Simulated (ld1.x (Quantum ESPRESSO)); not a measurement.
**Sm: generating and testing a PAW potential**

Task: generate the file, and judge it by its errors in other configurations, its logarithmic derivatives, its ghosts and its cutoff.

The numbers are computed with ld1.x (Quantum ESPRESSO) 7.5 (PBEsol, scalar-relativistic, spin-unpolarised reference atom).

## Step 1: Settings

The settings as typed:

```
element                 : samarium (Sm, Z = 62)
type                    : PAW
frozen core             : [Kr] 4d10
valence charge          : 16
reference configuration : 4f6 5s2 5p6 5d0 6s2 6p0
partial waves           : 5s (bound): rcut 1.80, rcutus 2.15 bohr; 6s (bound): rcut 1.80, rcutus 2.15 bohr; 5p (bound): rcut 2.60, rcutus 2.85 bohr; 6p (bound, empty): rcut 2.60, rcutus 2.85 bohr; 5d (bound, empty): rcut 2.30, rcutus 3.10 bohr; 5d channel at 0.2 Ry: rcut 2.30, rcutus 3.10 bohr; 4f (bound): rcut 1.25, rcutus 1.50 bohr; 4f channel at 0.3 Ry: rcut 1.25, rcutus 1.50 bohr
local potential         : all-electron potential smoothed inside 2.55 bohr (lloc = -1)
core correction         : Bessel-smoothed model core inside 1.10 bohr
augmentation charge     : BESSEL, radius 1.05 bohr
```

An earlier all-electron run gives the scale for the radii.

All-electron outer shells of the reference configuration (PBEsol, scalar-relativistic, ld1.x):

| shell | level (eV) | outermost node (bohr) | outermost maximum (bohr) |
| --- | --- | --- | --- |
| 4p | -247.18 | 0.30 | 0.56 |
| 4d | -128.69 | 0.28 | 0.59 |
| 5s | -43.30 | 0.69 | 1.27 |
| 5p | -23.25 | 0.74 | 1.43 |
| 6s | -3.60 | 1.70 | 3.66 |
| 4f | -2.51 | – | 0.61 |
| 5d | -1.70 | 0.84 | 2.17 |
| 6p | -1.19 | 2.06 | 4.94 |

## Step 2: Generating the potential

Sm.in reads:

```
 &input
   title='Sm', zed=62., rel=1, dft='PBESOL', iswitch=3,
   config='[Xe] 4f6 5d0 6s2 6p0',
   nld=4, rlderiv=3.35, eminld=-5.0, emaxld=5.0, deld=0.02
 /
 &inputp
   pseudotype=3, lpaw=.true., tm=.true., lloc=-1, rcloc=2.55,
   nlcc=.true., new_core_ps=.true., rcore=1.10,
   which_augfun='BESSEL', rmatch_augfun=1.05,
   file_pseudopw='Sm.UPF', file_wfcaegen='ae.wfc', file_wfcncgen='nc.wfc', file_beta='beta', file_chi='chi', file_wfcusgen='us.wfc'
 /
8
5S  1  0   2.00   0.00  1.80  2.15  0.0
6S  2  0   2.00   0.00  1.80  2.15  0.0
5P  2  1   6.00   0.00  2.60  2.85  0.0
6P  3  1   0.00   0.00  2.60  2.85  0.0
5D  3  2   0.00   0.00  2.30  3.10  0.0
5D  3  2   0.00   0.20  2.30  3.10  0.0
4F  4  3   6.00   0.00  1.25  1.50  0.0
4F  4  3   0.00   0.30  1.25  1.50  0.0
 &test
   configts(1)='4f6 5s2 5p6 5d0 6s2 6p0'
 /
```

The run is started by

```
$ ld1.x < Sm.in > Sm.out
```

The output, Sm.out (without the banner and most projector matrices):

```text
     Program LD1 v.7.5
     --------------------------- All-electron run ----------------------------

     Sm
     scalar relativistic calculation

     atomic number is 62.00
     dft =PBESOL   lsd =0 sic =0 latt =0  beta=0.20 tr2=1.0E-14
     Exchange-correlation= PBESOL
                           (   1   4  10   8   0   0   0)
     mesh =1259 r(mesh) =  99.27220 a.u. xmin = -7.00 dx = 0.01250
     1 Ry =  13.60569312 eV, c = 137.03599908

     n l     nl                  e(Ry)          e(Ha)          e(eV)
     1 0     1S 1( 2.00)     -3429.4609     -1714.7305    -46660.1929
     2 0     2S 1( 2.00)      -560.4290      -280.2145     -7625.0243
     2 1     2P 1( 6.00)      -499.9710      -249.9855     -6802.4517
     3 0     3S 1( 2.00)      -122.7710       -61.3855     -1670.3848
     3 1     3P 1( 6.00)      -103.8747       -51.9373     -1413.2867
     4 0     4S 1( 2.00)       -24.3776       -12.1888      -331.6737
     4 1     4P 1( 6.00)       -18.1675        -9.0837      -247.1809
     3 2     3D 1(10.00)       -78.2849       -39.1424     -1065.1201
     5 0     5S 1( 2.00)        -3.1824        -1.5912       -43.2991
     5 1     5P 1( 6.00)        -1.7085        -0.8543       -23.2454
     4 2     4D 1(10.00)        -9.4584        -4.7292      -128.6883
     4 3     4F 1( 6.00)        -0.1844        -0.0922        -2.5083
     5 2     5D 1( 0.00)        -0.1249        -0.0624        -1.6991
     6 0     6S 1( 2.00)        -0.2646        -0.1323        -3.6004
     6 1     6P 1( 0.00)        -0.0876        -0.0438        -1.1916

     final scf error:  2.6E-15 reached in  29 iterations

     Etot =  -20847.073605 Ry,  -10423.536802 Ha, -283638.885979 eV

     Ekin =   22284.230085 Ry,   11142.115042 Ha,  303192.396014 eV
     Encl =  -50759.764611 Ry,  -25379.882306 Ha, -690621.780298 eV
     Eh   =    8091.569994 Ry,    4045.784997 Ha,  110091.418222 eV
     Exc  =    -463.109072 Ry,    -231.554536 Ha,   -6300.919916 eV

     normalization and overlap integrals

     s(1S/1S) =  1.000000  <r> =   0.0227  <r2> =    0.0007  r(max) =   0.0144
     s(2S/2S) =  1.000000  <r> =   0.0970  <r2> =    0.0111  r(max) =   0.0819
     s(2P/2P) =  1.000000  <r> =   0.0855  <r2> =    0.0089  r(max) =   0.0662
     s(3S/3S) =  1.000000  <r> =   0.2550  <r2> =    0.0743  r(max) =   0.2341
     s(3P/3P) =  1.000000  <r> =   0.2534  <r2> =    0.0744  r(max) =   0.2283
     s(4S/4S) =  1.000000  <r> =   0.5793  <r2> =    0.3787  r(max) =   0.5408
     s(4P/4P) =  1.000000  <r> =   0.6134  <r2> =    0.4280  r(max) =   0.5615
     s(3D/3D) =  1.000000  <r> =   0.2310  <r2> =    0.0628  r(max) =   0.1869
     s(5S/5S) =  1.000000  <r> =   1.4093  <r2> =    2.2363  r(max) =   1.2654
     s(5P/5P) =  1.000000  <r> =   1.6611  <r2> =    3.1422  r(max) =   1.4339
     s(4D/4D) =  1.000000  <r> =   0.6709  <r2> =    0.5225  r(max) =   0.5903
     s(4F/4F) =  1.000000  <r> =   1.0190  <r2> =    1.4706  r(max) =   0.6129
     s(5D/5D) =  1.000000  <r> =   3.3263  <r2> =   13.9297  r(max) =   2.1660
     s(6S/6S) =  1.000000  <r> =   4.2999  <r2> =   20.9977  r(max) =   3.6615
     s(6P/6P) =  1.000000  <r> =   5.9959  <r2> =   41.4113  r(max) =   4.9425

     ------------------------ End of All-electron run ------------------------

     --------------------- Generating PAW atomic setup --------------------

      Generating local potential from pseudized AE potential:
      Matching radius rcloc =   2.5500

      Local pseudo, rcloc= 2.580 Estimated cut-off energy=     3.77 Ry

      Computing core charge for nlcc:

       r > 1.10 : true rho core
      Core charge pseudized with two Bessel functions
      Integrated core pseudo-charge :  16.57
      Wfc-us  5S rcutus= 2.166  Estimated cut-off energy=    11.62 Ry
      Wfc-us  6S rcutus= 2.166  Estimated cut-off energy=    23.09 Ry
      Wfc-us  5P rcutus= 2.852  Estimated cut-off energy=    10.64 Ry
      Wfc-us  6P rcutus= 2.852  Estimated cut-off energy=    19.88 Ry
      Wfc-us  5D rcutus= 3.074  Estimated cut-off energy=    12.01 Ry
      Wfc-us  5D rcutus= 3.074  Estimated cut-off energy=    13.45 Ry
      Wfc-us  4F rcutus= 1.489  Estimated cut-off energy=    71.48 Ry
      Wfc-us  4F rcutus= 1.489  Estimated cut-off energy=    78.43 Ry

     Required augmentation: BESSEL   radius:    1.050000
     Suggested rho cutoff for augmentation: 137.02 Ry

     Estimated PAW energy = -596.470522 Ryd

     The PAW screened D coefficients
     2.81092     1.21800     0.00000     0.00000     0.00000     0.00000
     0.00000     0.00000
     1.21800     0.42527     0.00000     0.00000     0.00000     0.00000
     0.00000     0.00000
     0.00000     0.00000    -0.67900     0.29176     0.00000     0.00000
     0.00000     0.00000
     0.00000     0.00000     0.29176     0.04978     0.00000     0.00000
     0.00000     0.00000
     0.00000     0.00000     0.00000     0.00000    -0.06486    -0.04151
     0.00000     0.00000
     0.00000     0.00000     0.00000     0.00000    -0.04151    -0.02328
     0.00000     0.00000
     0.00000     0.00000     0.00000     0.00000     0.00000     0.00000
    -3.27166    -1.66968
     0.00000     0.00000     0.00000     0.00000     0.00000     0.00000
    -1.66968    -0.85458

     The PAW descreened D coefficients (US)
    -2.77658    -1.22620     0.00000     0.00000     0.00000     0.00000
     0.00000     0.00000
    -1.22620    -0.61313     0.00000     0.00000     0.00000     0.00000
     0.00000     0.00000
     0.00000     0.00000     3.14181    -1.70161     0.00000     0.00000
     0.00000     0.00000
     0.00000     0.00000    -1.70161    -1.90763     0.00000     0.00000
     0.00000     0.00000
     0.00000     0.00000     0.00000     0.00000     1.03889     0.87834
     0.00000     0.00000
     0.00000     0.00000     0.00000     0.00000     0.87834     0.73678
     0.00000     0.00000
     0.00000     0.00000     0.00000     0.00000     0.00000     0.00000
     2.01832     1.39447
     0.00000     0.00000     0.00000     0.00000     0.00000     0.00000
     1.39447     0.92390

     ------------------- End of pseudopotential generation -------------------

     [... the all-electron block is printed once more ...]


     Computing logarithmic derivative in   3.33387
     Computing logarithmic derivative in   3.33387
     Computing the partial wave expansion
     R is outside the sphere for l=    0 j= 0.00
     R is outside the sphere for l=    0 j= 0.00
     R is outside the sphere for l=    1 j= 0.00
     R is outside the sphere for l=    1 j= 0.00
     R is outside the sphere for l=    2 j= 0.00
     R is outside the sphere for l=    2 j= 0.00
     R is outside the sphere for l=    3 j= 0.00
     R is outside the sphere for l=    3 j= 0.00

     ---------------------- Testing the pseudopotential ----------------------

     Sm
     scalar relativistic calculation

     atomic number is 62.00   valence charge is 16.00
     dft = SLA  PW   PSX  PSC   lsd =0 sic =0 latt =0  beta=0.20 tr2=1.0E-14
     mesh =1259 r(mesh) =  99.27220 xmin = -7.00 dx = 0.01250

     n l     nl             e AE (Ry)        e PS (Ry)    De AE-PS (Ry)
     4 3     4F   1( 6.00)       -0.18435       -0.18443        0.00007
     1 0     5S   1( 2.00)       -3.18243       -3.18248        0.00005
     2 1     5P   1( 6.00)       -1.70850       -1.70858        0.00008
     3 2     5D   1( 0.00)       -0.12488       -0.12493        0.00004
     2 0     6S   1( 2.00)       -0.26463       -0.26465        0.00002
     3 1     6P   1( 0.00)       -0.08758       -0.08760        0.00001

     eps = 7.7E-15  iter = 20

     Etot =  -20847.073605 Ry,  -10423.536802 Ha, -283638.885979 eV
     Etotps =  -596.470529 Ry,    -298.235265 Ha,   -8115.394979 eV

     Ekin =     315.975528 Ry,     157.987764 Ha,    4299.066072 eV
     Encl =    -598.187427 Ry,    -299.093713 Ha,   -8138.754559 eV
     Ehrt =     148.850431 Ry,      74.425215 Ha,    2025.213279 eV
     Ecxc =    -463.109061 Ry,    -231.554531 Ha,   -6300.919770 eV
     (Ecc =     -44.461113 Ry,     -22.230556 Ha,    -604.924254 eV)

     ---------------------- End of pseudopotential test ----------------------
```

Run time: 3.5 s. Hardware: 1 thread of Intel Xeon Platinum 8488C, shared host. (Generation and the later configuration tests together.)

Partial waves on a coarse radial grid (AE all-electron, PS pseudo):

| r (bohr) | 6p AE | 6p PS | 6s AE | 6s PS |
| --- | --- | --- | --- | --- |
| 0.155 | 0.0623 | 0.0211 | -0.0842 | -0.1479 |
| 0.310 | -0.0199 | 0.0805 | 0.0356 | -0.2788 |
| 0.465 | -0.1044 | 0.1672 | 0.1515 | -0.3782 |
| 0.620 | -0.0602 | 0.2654 | 0.0501 | -0.4371 |
| 0.775 | 0.0324 | 0.3576 | -0.1040 | -0.4523 |
| 0.930 | 0.1140 | 0.4278 | -0.2105 | -0.4268 |
| 1.085 | 0.1642 | 0.4643 | -0.2478 | -0.3681 |
| 1.240 | 0.1823 | 0.4621 | -0.2274 | -0.2863 |
| 1.395 | 0.1743 | 0.4225 | -0.1679 | -0.1918 |
| 1.550 | 0.1476 | 0.3529 | -0.0867 | -0.0933 |
| 1.705 | 0.1087 | 0.2642 | 0.0033 | 0.0031 |
| 1.860 | 0.0627 | 0.1686 | 0.0933 | 0.0941 |
| 2.015 | 0.0135 | 0.0765 | 0.1779 | 0.1781 |
| 2.170 | -0.0363 | -0.0051 | 0.2541 | 0.2541 |
| 2.325 | -0.0850 | -0.0731 | 0.3205 | 0.3205 |
| 2.480 | -0.1315 | -0.1286 | 0.3768 | 0.3768 |
| 2.635 | -0.1750 | -0.1747 | 0.4233 | 0.4233 |
| 2.790 | -0.2153 | -0.2153 | 0.4609 | 0.4609 |
| 2.945 | -0.2522 | -0.2522 | 0.4903 | 0.4903 |
| 3.100 | -0.2857 | -0.2857 | 0.5125 | 0.5125 |
| 3.255 | -0.3158 | -0.3158 | 0.5283 | 0.5283 |
| 3.410 | -0.3427 | -0.3427 | 0.5384 | 0.5384 |
| 3.565 | -0.3663 | -0.3663 | 0.5435 | 0.5435 |
| 3.720 | -0.3868 | -0.3868 | 0.5442 | 0.5442 |
| 3.875 | -0.4043 | -0.4043 | 0.5410 | 0.5410 |
| 4.030 | -0.4189 | -0.4189 | 0.5346 | 0.5346 |

## Step 3: Transferability test

Sm.test.in reads:

```
 &input
   title='Sm', zed=62., rel=1, dft='PBESOL', iswitch=2,
   config='[Xe] 4f6 5d0 6s2 6p0'
 /
 &test
   file_pseudo='Sm.UPF', nconf=8,
   configts(1)='4f6 5s2 5p6 5d0 6s2 6p0',
   configts(2)='4f6 5s2 5p6 5d0 6s1 6p0',
   configts(3)='4f6 5s2 5p6 5d0 6s0 6p0',
   configts(4)='4f5 5s2 5p6 5d0 6s0 6p0',
   configts(5)='4f5 5s2 5p6 5d1 6s2 6p0',
   configts(6)='4f7 5s2 5p6 5d0 6s0 6p0',
   configts(7)='4f6 5s2 5p6 5d0.5 6s1.5 6p0',
   configts(8)='4f6 5s1 5p6 5d0 6s2 6p0'
 /
```

The run is started by

```
$ ld1.x < Sm.test.in > Sm.test.out
```

Sm.test.out, the pseudopotential blocks, each with the warnings that came before it:

```text
     ---------------------- Testing the pseudopotential ----------------------

     Sm
     scalar relativistic calculation

     atomic number is 62.00   valence charge is 16.00
     dft =SLA  PW   PSX  PSC   lsd =0 sic =0 latt =0  beta=0.20 tr2=1.0E-14
     mesh =1259 r(mesh) =  99.27220 xmin = -7.00 dx = 0.01250

     n l     nl             e AE (Ry)        e PS (Ry)    De AE-PS (Ry)
     4 3     4F   1( 6.00)       -0.18435       -0.18443        0.00007
     1 0     5S   1( 2.00)       -3.18243       -3.18248        0.00005
     2 1     5P   1( 6.00)       -1.70850       -1.70858        0.00008
     3 2     5D   1( 0.00)       -0.12488       -0.12493        0.00004
     2 0     6S   1( 2.00)       -0.26463       -0.26465        0.00002
     3 1     6P   1( 0.00)       -0.08758       -0.08760        0.00001

     eps = 5.4E-15  iter = 18

     Etot =  -20847.073605 Ry,  -10423.536802 Ha, -283638.885978 eV
     Etotps =  -596.470527 Ry,    -298.235264 Ha,   -8115.394950 eV

     Ekin =     315.975512 Ry,     157.987756 Ha,    4299.065852 eV
     Encl =    -598.187408 Ry,    -299.093704 Ha,   -8138.754302 eV
     Ehrt =     148.850430 Ry,      74.425215 Ha,    2025.213270 eV
     Ecxc =    -463.109061 Ry,    -231.554531 Ha,   -6300.919770 eV
     (Ecc =     -44.461113 Ry,     -22.230556 Ha,    -604.924254 eV)

     ---------------------- End of pseudopotential test ----------------------

     ---------------------- Testing the pseudopotential ----------------------

     Sm
     scalar relativistic calculation

     atomic number is 62.00   valence charge is 16.00
     dft =SLA  PW   PSX  PSC   lsd =0 sic =0 latt =0  beta=0.20 tr2=1.0E-14
     mesh =1259 r(mesh) =  99.27220 xmin = -7.00 dx = 0.01250

     n l     nl             e AE (Ry)        e PS (Ry)    De AE-PS (Ry)
     4 3     4F   1( 6.00)       -0.63325       -0.63342        0.00017
     1 0     5S   1( 2.00)       -3.63642       -3.63766        0.00124
     2 1     5P   1( 6.00)       -2.16131       -2.16128       -0.00003
     3 2     5D   1( 0.00)       -0.53032       -0.53031       -0.00002
     2 0     6S   1( 1.00)       -0.61850       -0.61864        0.00014
     3 1     6P   1( 0.00)       -0.38770       -0.39118        0.00349

     eps = 4.2E-15  iter = 20

     Etot =  -20846.635299 Ry,  -10423.317650 Ha, -283632.922527 eV
     Etotps =  -596.031984 Ry,    -298.015992 Ha,   -8109.428267 eV
     dEtot_ae =       0.438306 Ry
     dEtot_ps =       0.438543 Ry,   Delta E=      -0.000238 Ry

     Ekin =     315.617349 Ry,     157.808675 Ha,    4294.192801 eV
     Encl =    -590.717876 Ry,    -295.358938 Ha,   -8037.126143 eV
     Ehrt =     141.907132 Ry,      70.953566 Ha,    1930.744886 eV
     Ecxc =    -462.838589 Ry,    -231.419295 Ha,   -6297.239811 eV
     (Ecc =     -44.461113 Ry,     -22.230556 Ha,    -604.924254 eV)

     ---------------------- End of pseudopotential test ----------------------

     ---------------------- Testing the pseudopotential ----------------------

     Sm
     scalar relativistic calculation

     atomic number is 62.00   valence charge is 16.00
     dft =SLA  PW   PSX  PSC   lsd =0 sic =0 latt =0  beta=0.20 tr2=1.0E-14
     mesh =1259 r(mesh) =  99.27220 xmin = -7.00 dx = 0.01250

     n l     nl             e AE (Ry)        e PS (Ry)    De AE-PS (Ry)
     4 3     4F   1( 6.00)       -1.15663       -1.15788        0.00124
     1 0     5S   1( 2.00)       -4.16597       -4.17074        0.00477
     2 1     5P   1( 6.00)       -2.68645       -2.68653        0.00008
     3 2     5D   1( 0.00)       -0.99661       -0.99664        0.00003
     2 0     6S   1( 0.00)       -1.00026       -1.00125        0.00098
     3 1     6P   1( 0.00)       -0.70976       -0.73122        0.02146  !

     eps = 4.3E-15  iter = 35

     Etot =  -20845.827766 Ry,  -10422.913883 Ha, -283621.935477 eV
     Etotps =  -595.223714 Ry,    -297.611857 Ha,   -8098.431196 eV
     dEtot_ae =       1.245839 Ry
     dEtot_ps =       1.246813 Ry,   Delta E=      -0.000974 Ry

     Ekin =     314.885910 Ry,     157.442955 Ha,    4284.241057 eV
     Encl =    -581.803695 Ry,    -290.901848 Ha,   -7915.842534 eV
     Ehrt =     134.259281 Ry,      67.129641 Ha,    1826.690580 eV
     Ecxc =    -462.565210 Ry,    -231.282605 Ha,   -6293.520299 eV
     (Ecc =     -44.461113 Ry,     -22.230556 Ha,    -604.924254 eV)

     ---------------------- End of pseudopotential test ----------------------

     BEWARE! Errors in PS-KS equations
     Warning: n=1, l=0 expected 0 nodes, found 1
     Warning: n=2, l=0 expected 1 nodes, found 2
     Warning: n=2, l=1 expected 0 nodes, found 1
     ---------------------- Testing the pseudopotential ----------------------

     Sm
     scalar relativistic calculation

     atomic number is 62.00   valence charge is 16.00
     dft =SLA  PW   PSX  PSC   lsd =0 sic =0 latt =0  beta=0.20 tr2=1.0E-14
     mesh =1259 r(mesh) =  99.27220 xmin = -7.00 dx = 0.01250

     n l     nl             e AE (Ry)        e PS (Ry)    De AE-PS (Ry)
     4 3     4F   1( 5.00)       -2.38652       -1.31783       -1.06868  !
     1 0     5S   1( 2.00)       -5.22810       -4.36529       -0.86281  !
     2 1     5P   1( 6.00)       -3.67708       -2.86610       -0.81098  !
     3 2     5D   1( 0.00)       -1.79381       -1.79381        0.00000
     2 0     6S   1( 0.00)       -1.59950       -1.59950        0.00000
     3 1     6P   1( 0.00)       -1.22444       -1.22444        0.00000

     eps = 2.9E-17  iter = 21

     Etot =  -20844.072443 Ry,  -10422.036221 Ha, -283598.053092 eV
     Etotps =  -465.217447 Ry,    -232.608724 Ha,   -6329.605820 eV
     dEtot_ae =       3.001162 Ry
     dEtot_ps =     131.253080 Ry,   Delta E=    -128.251918 Ry

     Ekin =     -32.516360 Ry,     -16.258180 Ha,    -442.407621 eV
     Encl =       0.000000 Ry,       0.000000 Ha,       0.000000 eV
     Ehrt =       0.000000 Ry,       0.000000 Ha,       0.000000 eV
     Ecxc =    -432.701087 Ry,    -216.350543 Ha,   -5887.198199 eV
     (Ecc =     -44.461113 Ry,     -22.230556 Ha,    -604.924254 eV)

     ---------------------- End of pseudopotential test ----------------------
```

5 tests gave no usable energy difference (4f5 5s2 5p6 5d0 6s0 6p0; 4f5 5s2 5p6 5d1 6s2 6p0; 4f7 5s2 5p6 5d0 6s0 6p0; 4f6 5s2 5p6 5d0.5 6s1.5 6p0; others); the test run stopped with "negative rho".

Energies count from the reference configuration 4f6 5s2 5p6 5d0 6s2 6p0; the error is all-electron less pseudo.

```csv
valence configuration,charge,ΔE all-electron (eV),error AE − PS (meV)
4f6 5s2 5p6 5d0 6s1 6p0,+1,5.963,-3.2
4f6 5s2 5p6 5d0 6s0 6p0,+2,16.951,-13
```

## Step 4: Logarithmic derivatives

Taken from the files of the generation run. The phase is arctan(r·u′/u) with u = r·R, unwrapped, with energies in Ry. A pole is an energy at which the radial function vanishes at the test radius. The pseudo phase is shifted by a multiple of π to meet the all-electron one at the reference energy. Levels narrower than the energy grid can be missing from the poles. Left out: s, p, where the overlap operator is not positive , so their phases aren't trusted. The last column is the largest difference on the grid between −1 and +1 Ry.

| channel | radius (bohr) | reference (Ry) | poles AE | poles PS | window around the reference with phases within 0.05 rad (Ry) | largest difference near zero (rad) |
| --- | --- | --- | --- | --- | --- | --- |
| d | 3.33 | -0.12 | 0.42, 4.54 | 0.42, 3.63 | below 1.8 | 0.001 |
| f | 3.33 | -0.18 | -0.16, 2.72 | -0.16, 2.74 | below 4.1 | 0.000 |

Phases (rad) along the scan:

| E (Ry) | d AE | d PS | f AE | f PS |
| --- | --- | --- | --- | --- |
| -5.00 | 1.435 | 1.435 | 1.443 | 1.443 |
| -4.48 | 1.427 | 1.427 | 1.437 | 1.437 |
| -3.96 | 1.417 | 1.417 | 1.429 | 1.429 |
| -3.44 | 1.406 | 1.406 | 1.420 | 1.420 |
| -2.92 | 1.391 | 1.391 | 1.409 | 1.409 |
| -2.40 | 1.370 | 1.370 | 1.396 | 1.396 |
| -1.88 | 1.341 | 1.340 | 1.378 | 1.378 |
| -1.36 | 1.290 | 1.290 | 1.353 | 1.353 |
| -0.84 | 1.178 | 1.177 | 1.314 | 1.314 |
| -0.32 | 0.535 | 0.535 | 1.186 | 1.186 |
| 0.20 | -1.429 | -1.429 | -1.918 | -1.918 |
| 0.72 | -1.681 | -1.682 | -2.174 | -2.174 |
| 1.24 | -1.841 | -1.844 | -3.288 | -3.286 |
| 1.76 | -2.172 | -2.218 | -4.373 | -4.371 |
| 2.28 | -3.596 | -3.881 | -4.616 | -4.614 |
| 2.80 | -4.379 | -4.491 | -4.726 | -4.722 |
| 3.32 | -4.562 | -4.652 | -4.813 | -4.805 |
| 3.84 | -4.645 | -4.751 | -4.929 | -4.906 |
| 4.36 | -4.697 | -4.867 | -5.248 | -5.131 |
| 4.88 | -4.739 | -5.171 | -6.960 | -6.342 |

## Step 5: Cutoff and ghost test in a Bessel basis

A separate test, outside the generator: the pseudo-atom's Hamiltonian at the reference potential is diagonalised in spherical Bessel functions j_l(qr) that vanish at 20 bohr, with q² up to the cutoff.

No cutoffs are read. The overlap operator is not positive in s, p (lowest eigenvalue -9.050), so the test is not defined there. The ghost test is not conclusive.

## Step 6: Summary of results

```
                                                quantity                                                    value
                                                 cutoffs                                           not determined
                                            bound ghosts                                           not determined
                            largest test error (AE − PS)  -13 meV, for 4f6 5s2 5p6 5d0 6s0 6p0 (5 tests unsolved)
largest phase difference near zero energy, channels read                                                0.001 rad
         lowest eigenvalue of the overlap (Bessel basis)                                               -9.050 (p)
```

In words: The overlap operator is not positive definite in s, p, so a plane-wave run would break down once the basis is large enough. The worst unpolarised test, 4f6 5s2 5p6 5d0 6s0 6p0, is off by 13 meV on 17.0 eV; by total energies transferability rates as good where solved. The test run broke off, so later configurations gave nothing; the verdict rests on few tests. No cutoffs are read. Ghosts could not be judged. Near zero energy the phases of the channels with partial waves that could be evaluated agree within 0.001 rad. All of this concerns the isolated atom, not yet a solid.
